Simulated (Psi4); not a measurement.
# SnH3O2 (SMILES [OH][SnH][OH]): U-wB97M-V/def2-SVPD (core potential)

Aim: the vertical doublet–quartet gap of SnH3O2 at U-wB97M-V/def2-SVPD (core potential), from 2 runs. 

Program for the calculation: Psi4 1.11.

1 further run of the same task is left out (set aside as unsound or not needed).

**1. The structure to begin with**

SnH3O2 has 6 atoms, charge 0, and is taken as a doublet. As SMILES, `[OH][SnH][OH]`. Geometry: relaxed at PBE0-D4/def2-TZVP. This is one conformer, not always the lowest.

Bond lengths: O1–Sn2 1.978 Å, Sn2–O3 1.963 Å, O1–H4 0.960 Å, Sn2–H5 1.748 Å, O3–H6 0.962 Å. Angles: O1–Sn2–O3 99.7°, O1–Sn2–H5 110.6°, O3–Sn2–H5 104.3°, Sn2–O1–H4 115.0°, Sn2–O3–H6 112.0°.

**2. A single-point energy at U-wB97M-V/def2-SVPD (core potential)**

job.json

```json
{
  "schema_name": "qcschema_input",
  "schema_version": 1,
  "molecule": {
    "schema_name": "qcschema_molecule",
    "schema_version": 2,
    "symbols": ["O", "Sn", "O", "H", "H", "H"],
    "geometry": [-2.35894512, -1.29389548, -0.44106208, 0.78801579, 0.57164215, -1.20866883, 2.67188377, -0.07237651, 1.92128455, -3.49977278, -1.48041145, -1.83983735, 0.24301878, 3.8287741, -1.17975602, 2.23497909, -1.67429735, 2.66092336],
    "molecular_charge": 0,
    "molecular_multiplicity": 2,
    "fix_symmetry": "c1",
    "fix_com": true,
    "fix_orientation": true
  },
  "driver": "energy",
  "model": {
    "method": "wb97m-v",
    "basis": "def2-SVPD"
  },
  "keywords": {
    "reference": "uks",
    "puream": true,
    "e_convergence": 1e-09,
    "d_convergence": 1e-08,
    "scf_type": "pk",
    "dft_radial_points": 99,
    "dft_spherical_points": 590,
    "maxiter": 100
  }
}
```

Launch:

```console
psi4 --qcschema job.json -n 1 --memory 2200MB
```

stdout:

```text
[...]
    !!!  WARNING: ECP capability is in beta. Please check occupations closely.  !!!
[...]
  Running in c1 symmetry.
[...]
  Nuclear repulsion =  136.297544404421785
[...]
  Multiplicity = 2
[...]
  Nalpha       = 21
  Nbeta        = 20
[...]
    Number of basis functions: 102
[...]
   @UKS iter   1:  -365.94967273108938   -1.52755e+00   9.47292e-03 ADIIS/DIIS
[...]
   @UKS iter  14:  -366.33820519965258   -1.02318e-11   3.87607e-09 DIIS
[...]
   @S^2 Observed:                7.554123435E-01
[...]
    Orbital Energies [Eh]
    ---------------------
    Alpha Occupied:
       1A    -19.348450     2A    -19.343896     3A     -5.278621
       4A     -3.610604     5A     -3.609304     6A     -3.607266
       7A     -1.190208     8A     -1.178858     9A     -1.167638
      10A     -1.165944    11A     -1.165221    12A     -1.085830
      13A     -1.061606    14A     -0.652181    15A     -0.582033
      16A     -0.525581    17A     -0.467755    18A     -0.449828
      19A     -0.428890    20A     -0.421890    21A     -0.314637
    Alpha Virtual:
      22A      0.031570    23A      0.040758    24A      0.053422
      25A      0.088427    26A      0.106072    27A      0.122619
[...]
  @UKS Final Energy:  -366.33820519965258
   => Energetics <=
    Nuclear Repulsion Energy =            136.2975444044217852
    One-Electron Energy =                -856.7921730286284401
    Two-Electron Energy =                 379.6879155386937441
    DFT Exchange-Correlation Energy =     -25.6922825224636533
    Empirical Dispersion Energy =           0.0000000000000000
    VV10 Nonlocal Energy =                  0.1607904083238979
    Total Energy =                       -366.3382051996525774
[...]
 Multipole Moments:
 ------------------------------------------------------------------------------------
     Multipole            Electronic (a.u.)      Nuclear  (a.u.)        Total (a.u.)
 ------------------------------------------------------------------------------------
 L = 1.  Multiply by 2.5417464519 to convert [e a0] to [Debye]
 Dipole X            :        -19.0128451           18.8180817           -0.1947634
 Dipole Y            :         -2.3927776            2.3200167           -0.0727609
 Dipole Z            :         14.0924297          -15.1076045           -1.0151748
 Magnitude           :                                                    1.0362465
[...]
```

The result, in JSON:

```text
{
 "driver": "energy",
 "model": {
  "method": "wb97m-v",
  "basis": "def2-SVPD"
 },
 "success": true,
 "return_result": -366.3382051996526,
 "properties": {
  "calcinfo_nbasis": 102,
  "calcinfo_nmo": 102,
  "calcinfo_nalpha": 21,
  "calcinfo_nbeta": 20,
  "calcinfo_natom": 6,
  "nuclear_repulsion_energy": 136.29754440442179,
  "return_energy": -366.3382051996526,
  "scf_one_electron_energy": -856.7921730286284,
  "scf_two_electron_energy": 379.68791553869374,
  "scf_vv10_energy": 0.1607904083238979,
  "scf_xc_energy": -25.692282522463653,
  "scf_dipole_moment": [-0.19476343154025244, -0.07276087133362097, -1.015174829394967],
  "scf_total_energy": -366.3382051996526,
  "scf_iterations": 14
 }
}
```

Run time: 84 s. Hardware: 1 thread of AMD EPYC 9R45 (Zen 5), shared host; peak memory 1.2 GiB.

**3. The quartet at the same level**

h3o2sn.xyz

```xyz
6
H3O2Sn
O     -1.248300    -0.684700    -0.233400
Sn     0.417000     0.302500    -0.639600
O      1.413900    -0.038300     1.016700
H     -1.852000    -0.783400    -0.973600
H      0.128600     2.026100    -0.624300
H      1.182700    -0.886000     1.408100
```

run.py

```python
import psi4

psi4.set_memory('2200 MB')
psi4.set_num_threads(1)
psi4.set_output_file('h3o2sn.out', False)

with open('h3o2sn.xyz') as f:
    atoms = ''.join(f.readlines()[2:])
m = psi4.geometry('0 4\n' + atoms + 'symmetry c1')

psi4.set_options({
    'reference': 'uks',
    'puream': True,
    'e_convergence': 1e-09,
    'd_convergence': 1e-08,
    'scf_type': 'pk',
    'dft_radial_points': 99,
    'dft_spherical_points': 590,
    'maxiter': 100,
})

e = psi4.energy("wb97m-v/def2-SVPD")
print(f'wb97m-v/def2-SVPD energy: {e:.10f} Eh')
```

Launch:

```console
python run.py
```

h3o2sn.out:

```text
[...]
    !!!  WARNING: ECP capability is in beta. Please check occupations closely.  !!!
[...]
  Running in c1 symmetry.
[...]
  Nuclear repulsion =  136.297544318308439
[...]
  Multiplicity = 4
[...]
  Nalpha       = 22
  Nbeta        = 19
[...]
    Number of basis functions: 102
[...]
   @UKS iter   1:  -365.68209383866389   -1.24195e+00   9.15164e-03 DIIS/ADIIS
[...]
   @UKS iter  28:  -366.09392642097453   -1.78431e-10   8.83654e-09 DIIS
[...]
   @S^2 Observed:                3.760958760E+00
[...]
    Orbital Energies [Eh]
    ---------------------
    Alpha Occupied:
       1A    -19.514537     2A    -19.360603     3A     -5.283370
       4A     -3.615353     5A     -3.614471     6A     -3.611445
       7A     -1.266877     8A     -1.190067     9A     -1.174528
      10A     -1.172084    11A     -1.169250    12A     -1.163050
      13A     -1.085272    14A     -0.739037    15A     -0.652785
      16A     -0.625517    17A     -0.600380    18A     -0.519146
      19A     -0.472196    20A     -0.444618    21A     -0.336998
      22A     -0.168461
    Alpha Virtual:
      23A      0.027310    24A      0.047480    25A      0.072498
[...]
  @UKS Final Energy:  -366.09392642097453
   => Energetics <=
    Nuclear Repulsion Energy =            136.2975443183084394
    One-Electron Energy =                -855.1186788991590220
    Two-Electron Energy =                 378.2004011990622416
    DFT Exchange-Correlation Energy =     -25.6331538482357608
    Empirical Dispersion Energy =           0.0000000000000000
    VV10 Nonlocal Energy =                  0.1599608090496101
    Total Energy =                       -366.0939264209745261
[...]
 Multipole Moments:
 ------------------------------------------------------------------------------------
     Multipole            Electronic (a.u.)      Nuclear  (a.u.)        Total (a.u.)
 ------------------------------------------------------------------------------------
 L = 1.  Multiply by 2.5417464519 to convert [e a0] to [Debye]
 Dipole X            :          6.8013266           -7.2405098           -0.4391833
 Dipole Y            :          9.5329385          -10.2161760           -0.6832375
 Dipole Z            :        -17.0917075           17.0770848           -0.0146226
 Magnitude           :                                                    0.8123480
[...]
```

Standard output:

```text
wb97m-v/def2-SVPD energy: -366.0939264210 Eh
```

It took 2.7 min on 1 thread of AMD EPYC 9R45 (Zen 5), shared host; peak memory 1.3 GiB.

**4. Results**

At U-wB97M-V/def2-SVPD (core potential):

```
                                        quantity          value
                           doublet: total energy  -366.33821 Eh
                          doublet: dipole moment         2.63 D
     doublet: HOMO energy (highest over α and β)       -8.56 eV
      doublet: LUMO energy (lowest over α and β)       -1.78 eV
                                   doublet: ⟨S²⟩          0.755
                           quartet: total energy  -366.09393 Eh
                          quartet: dipole moment         2.06 D
     quartet: HOMO energy (highest over α and β)       -4.58 eV
                                   quartet: ⟨S²⟩          3.761
vertical energy of the quartet above the doublet       6.647 eV
```

What this shows: At this shape the quartet lies 6.65 eV (153 kcal/mol) above the doublet.
